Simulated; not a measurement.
# Tellurium, beta-Sn type under revPBE: from relaxation to bulk modulus, part 2 of 2

Aim: take tellurium in the beta-Sn type structure, relax it, solve it on a dense k-mesh, then scale the cell to 7 volumes from 88 to 112 % of the relaxed one and try a fit of the equation of state. Spin polarisation is left out. The k-meshes are 11×11×8 for the relaxation; 19×19×10 for the dense run; 13×13×7 for the volumes.

DFT, revPBE, plane waves (420 eV) with PAW, scalar-relativistic.

## (7) Equation of state: 100 %

Input file input.yaml:

```yaml
crystal:
  lattice:
    - [-4.9972714815, 4.6043585266, 1.5787463008]
    - [4.6043585266, -4.9972714815, 1.5787463008]
    - [4.1504805201, 4.1504805201, -2.2983670972]
  atoms:
    - { symbol: Te, position: [0.0815330253, 0.9184669747, 1.0] }
    - { symbol: Te, position: [0.6684669747, 0.3315330253, 0.5] }
hamiltonian:
  xc: revpbe
  pseudopotentials:
    kind: paw
    paw:
      Te: "pseudopotentials/Te.paw"
basis:
  ecutwfc: 420
  fft_grid_basis: typed
kpoints:
  mp_grid: { grid: [13, 13, 7], shift: [0, 0, 0] }
magnetization:
  spin_polarized: false
scf:
  occupations: { method: fermi_dirac, width: 0.1 }
  lower_state_search: "off"
output:
  stress: true
  write_density: true
  write_potential: true
  elf: true
  volumetric_format: npy
```

What it wrote, cut to the lines that bear on the results:

```text
Warning: RAYON_NUM_THREADS=2 ignored (pool sized by the plan → 2); use --threads N
[...]
Pseudopotentials: kind: paw
Pseudopotential: Te, paw, valence charge 16, recommended cutoff 420 eV (normal), <dir>
Functional definition: revPBE
[...]
Crystal: 2 atoms, lattice volume = 117.160 Å³
Basis set: ecut = 420 eV, 2301 PW (Γ)
Bands: 20, of which v1, the nominal top of the filled ones, is band 16 counted from 1 (15 counted from 0)
Symmetry: 4 space group operations
Space group: C2/c (ITA 15), of the structure as read, at distance tolerance 4.9e-5 Å
k-points: 322 of 1183
[...]
SCF iter   1: F=—  HF=-13972.410064 eV  |F-HF|=—  |Δ(HF+E_count)|=         —  Δρ=1.66e-3  dr2=2.59e-3  ethr=1.77e-3  ⟨swp⟩=6.9  Hψ=33512  notcnv=0
[...]
SCF iter   6: F=-13972.411324 eV  HF=-13972.411324 eV  |F-HF|=1.64e-8  |Δ(HF+E_count)|=   6.66e-8  Δρ=4.19e-6  dr2=1.76e-8  ethr=3.13e-10  ⟨swp⟩=11.5  Hψ=46210  notcnv=0
[...]
SCF converged after 6 iterations
Free energy (F): -13972.411324 eV
[...]
E sigma→0 (E₀):  -13972.392951 eV
Entropy (-TS):   -0.036746 eV (-18.373 meV/atom)
Fermi energy:    3.008218 eV
[...]
--- Stress (GPa, compression-positive) ---
       -0.031063       0.006231       0.015097
        0.006231      -0.031063       0.015097
        0.015097       0.015097       0.281697
  P = ⅓ Tr σ = 0.0732 GPa (0.732 kbar)
--- Band table (eV; the first three rows and the last of 322) ---
  k-point 0: bands = ["-34.1981", "-34.1489", "-34.1221", "-34.1153", "-34.0308", "-33.9887", "-33.9450", "-33.9413", "-33.9341", "-33.9273", "-9.9371", "-7.1132", "-2.1072", "0.5318", "1.2659", "4.4034", "4.7339", "6.7245", "6.8847", "9.5708"]
[...]
```

It took 25 s on 2 threads of Arm Neoverse V1, shared host; peak memory 0.79 GiB.

## (8) Equation of state: 104 %

input.yaml: that of step 7 with these lines changed.

```diff
@@ -2,5 +2,5 @@
   lattice:
-    - [-4.9972714815, 4.6043585266, 1.5787463008]
-    - [4.6043585266, -4.9972714815, 1.5787463008]
-    - [4.1504805201, 4.1504805201, -2.2983670972]
+    - [-5.0630325949, 4.6649491398, 1.5995216609]
+    - [4.6649491398, -5.0630325949, 1.5995216609]
+    - [4.2050983693, 4.2050983693, -2.328612238]
   atoms:
```

What it wrote, cut to the lines that bear on the results:

```text
Warning: RAYON_NUM_THREADS=2 ignored (pool sized by the plan → 2); use --threads N
[...]
Pseudopotentials: kind: paw
Pseudopotential: Te, paw, valence charge 16, recommended cutoff 420 eV (normal), <dir>
Functional definition: revPBE
[...]
Crystal: 2 atoms, lattice volume = 121.846 Å³
Basis set: ecut = 420 eV, 2377 PW (Γ)
Bands: 20, of which v1, the nominal top of the filled ones, is band 16 counted from 1 (15 counted from 0)
Symmetry: 4 space group operations
Space group: C2/c (ITA 15), of the structure as read, at distance tolerance 5.0e-5 Å
k-points: 322 of 1183
[...]
SCF iter   1: F=—  HF=-13972.399517 eV  |F-HF|=—  |Δ(HF+E_count)|=         —  Δρ=1.54e-3  dr2=2.21e-3  ethr=1.77e-3  ⟨swp⟩=6.8  Hψ=33347  notcnv=0
[...]
SCF iter   6: F=-13972.400722 eV  HF=-13972.400722 eV  |F-HF|=1.87e-8  |Δ(HF+E_count)|=   2.60e-8  Δρ=3.86e-6  dr2=1.50e-8  ethr=3.13e-10  ⟨swp⟩=11.8  Hψ=51188  notcnv=0
[...]
WARN: The input density's exchange-correlation potential varies sharply where the density is thin. Do not read a vacuum level from v_tot or v_xc, or from such a field of the output density. On a cell that repeats whose density bears no net charge and no dipole along the vacuum's axis use [...]
SCF converged after 6 iterations
Free energy (F): -13972.400722 eV
[...]
E sigma→0 (E₀):  -13972.381317 eV
Entropy (-TS):   -0.038809 eV (-19.404 meV/atom)
Fermi energy:    2.635763 eV
[...]
--- Stress (GPa, compression-positive) ---
       -0.797371      -0.553767      -0.016991
       -0.553767      -0.797371      -0.016991
       -0.016991      -0.016991      -0.704674
  P = ⅓ Tr σ = -0.7665 GPa (-7.665 kbar)
--- Band table (eV; the first three rows and the last of 322) ---
  k-point 0: bands = ["-34.5028", "-34.4608", "-34.4363", "-34.4318", "-34.3425", "-34.3057", "-34.2611", "-34.2579", "-34.2479", "-34.2419", "-10.0623", "-7.4185", "-2.2474", "0.3163", "0.9927", "4.0310", "4.2791", "6.2838", "6.4213", "9.2155"]
[...]
```

It took 26 s on 2 threads of Arm Neoverse V1, shared host; peak memory 0.8 GiB.

## (9) Equation of state: 108 %

input.yaml: that of step 8 with these lines changed.

```diff
@@ -2,5 +2,5 @@
   lattice:
-    - [-5.0630325949, 4.6649491398, 1.5995216609]
-    - [4.6649491398, -5.0630325949, 1.5995216609]
-    - [4.2050983693, 4.2050983693, -2.328612238]
+    - [-5.1271284194, 4.7240053982, 1.6197709202]
+    - [4.7240053982, -5.1271284194, 1.6197709202]
+    - [4.2583331139, 4.2583331139, -2.3580914717]
   atoms:
@@ -26,5 +26 @@
   stress: true
-  write_density: true
-  write_potential: true
-  elf: true
-  volumetric_format: npy
```

What it wrote, cut to the lines that bear on the results:

```text
Warning: RAYON_NUM_THREADS=2 ignored (pool sized by the plan → 2); use --threads N
[...]
Pseudopotentials: kind: paw
Pseudopotential: Te, paw, valence charge 16, recommended cutoff 420 eV (normal), <dir>
Functional definition: revPBE
[...]
Crystal: 2 atoms, lattice volume = 126.532 Å³
Basis set: ecut = 420 eV, 2469 PW (Γ)
Bands: 20, of which v1, the nominal top of the filled ones, is band 16 counted from 1 (15 counted from 0)
Symmetry: 4 space group operations
Space group: C2/c (ITA 15), of the structure as read, at distance tolerance 5.0e-5 Å
k-points: 322 of 1183
[...]
SCF iter   1: F=—  HF=-13972.367092 eV  |F-HF|=—  |Δ(HF+E_count)|=         —  Δρ=1.44e-3  dr2=1.98e-3  ethr=1.77e-3  ⟨swp⟩=6.7  Hψ=33214  notcnv=0
[...]
SCF iter   6: F=-13972.368168 eV  HF=-13972.368168 eV  |F-HF|=1.73e-8  |Δ(HF+E_count)|=   2.67e-9  Δρ=3.65e-6  dr2=1.37e-8  ethr=3.13e-10  ⟨swp⟩=5.3  Hψ=24756  notcnv=0
[...]
SCF converged after 6 iterations
Free energy (F): -13972.368168 eV
[...]
E sigma→0 (E₀):  -13972.347705 eV
Entropy (-TS):   -0.040927 eV (-20.463 meV/atom)
Fermi energy:    2.292163 eV
[...]
--- Stress (GPa, compression-positive) ---
       -1.406966      -0.998374      -0.044177
       -0.998374      -1.406966      -0.044177
       -0.044177      -0.044177      -1.487873
  P = ⅓ Tr σ = -1.4339 GPa (-14.339 kbar)
```

Wall time 18 s (2 threads of Arm Neoverse V1, shared host); peak memory 0.83 GiB.

## (10) Equation of state: 112 %

input.yaml: that of step 9 with these lines changed.

```diff
@@ -2,5 +2,5 @@
   lattice:
-    - [-5.1271284194, 4.7240053982, 1.6197709202]
-    - [4.7240053982, -5.1271284194, 1.6197709202]
-    - [4.2583331139, 4.2583331139, -2.3580914717]
+    - [-5.1896605386, 4.7816208985, 1.6395261711]
+    - [4.7816208985, -5.1896605386, 1.6395261711]
+    - [4.3102691241, 4.3102691241, -2.3868515192]
   atoms:
@@ -26 +26,5 @@
   stress: true
+  write_density: true
+  write_potential: true
+  elf: true
+  volumetric_format: npy
```

What it wrote, cut to the lines that bear on the results:

```text
Warning: RAYON_NUM_THREADS=2 ignored (pool sized by the plan → 2); use --threads N
[...]
Pseudopotentials: kind: paw
Pseudopotential: Te, paw, valence charge 16, recommended cutoff 420 eV (normal), <dir>
Functional definition: revPBE
[...]
Crystal: 2 atoms, lattice volume = 131.219 Å³
Basis set: ecut = 420 eV, 2585 PW (Γ)
Bands: 20, of which v1, the nominal top of the filled ones, is band 16 counted from 1 (15 counted from 0)
Symmetry: 4 space group operations
Space group: C2/c (ITA 15), of the structure as read, at distance tolerance 5.1e-5 Å
k-points: 322 of 1183
[...]
SCF iter   1: F=—  HF=-13972.317123 eV  |F-HF|=—  |Δ(HF+E_count)|=         —  Δρ=1.37e-3  dr2=1.85e-3  ethr=1.77e-3  ⟨swp⟩=6.7  Hψ=33061  notcnv=0
[...]
SCF iter   6: F=-13972.318182 eV  HF=-13972.318182 eV  |F-HF|=1.64e-8  |Δ(HF+E_count)|=   5.89e-8  Δρ=3.64e-6  dr2=1.41e-8  ethr=3.13e-10  ⟨swp⟩=11.9  Hψ=51658  notcnv=0
[...]
WARN: The input density's exchange-correlation potential varies sharply where the density is thin. Do not read a vacuum level from v_tot or v_xc, or from such a field of the output density. On a cell that repeats whose density bears no net charge and no dipole along the vacuum's axis use [...]
SCF converged after 6 iterations
Free energy (F): -13972.318182 eV
[...]
E sigma→0 (E₀):  -13972.296632 eV
Entropy (-TS):   -0.043100 eV (-21.550 meV/atom)
Fermi energy:    1.974147 eV
[...]
--- Stress (GPa, compression-positive) ---
       -1.890248      -1.349843      -0.067055
       -1.349843      -1.890248      -0.067055
       -0.067055      -0.067055      -2.106832
  P = ⅓ Tr σ = -1.9624 GPa (-19.624 kbar)
--- Band table (eV; the first three rows and the last of 322) ---
  k-point 0: bands = ["-35.0518", "-35.0208", "-35.0005", "-34.9991", "-34.9029", "-34.8745", "-34.8280", "-34.8256", "-34.8116", "-34.8069", "-10.2941", "-7.9698", "-2.4939", "-0.0718", "0.5021", "3.3490", "3.4668", "5.2174", "5.8744", "8.5759"]
[...]
```

Run time: 28 s. Hardware: 2 threads of Arm Neoverse V1, shared host; peak memory 0.84 GiB.

## (11) The equation of state

All volumes keep the relaxed shape and fractional coordinates.

```
V (Å³/atom)  E − E₀ (meV/atom)  P from the stress (GPa)  P from the fit (GPa)
     51.550               80.2                     4.11                  4.08
     53.893               33.2                     2.45                  2.41
     56.237                8.0                     1.13                  1.09
     58.580                0.0                     0.07                  0.04
     60.923                5.8                    -0.77                 -0.80
     63.266               22.6                    -1.43                 -1.47
     65.609               48.2                    -1.96                 -2.00
```

Fit (Birch-Murnaghan, third order): V₀ = 58.677 Å³/atom, B₀ = 23 GPa, B₀′ = 4.7, largest residual 0.02 meV/atom.

## (12) What came out

What follows sums up all 2 parts.

| quantity | value |
| --- | --- |
| space group (spins left aside) | C2/c (No. 15) |
| conventional cell | a = 3.206 Å, b = 13.579 Å, c = 5.383 Å, β = 90.80° |
| volume | 58.580 Å³/atom |
| shortest distance | 2.939 Å |
| gap on the mesh | none (levels filled in part) |
| relative to trigonal tellurium | +66 meV/atom |
| V₀, B₀, B₀′ | 58.677 Å³/atom, 23 GPa, 4.7 |

The relaxation enlarged the cell by 93.5 % in volume. The cell has left its prototype: it ends as C2/c. What follows belongs to that structure, not to the type named at the start. The mesh has less symmetry than the lattice, which may have let the distortion in. It lies 66 meV/atom above the element's reference form at the same level (trigonal tellurium, from a run of its own). No gap shows: it is a metal or semimetal at this level. The fitted modulus is 23 GPa; letting shape and positions relax at each volume could only lower it.
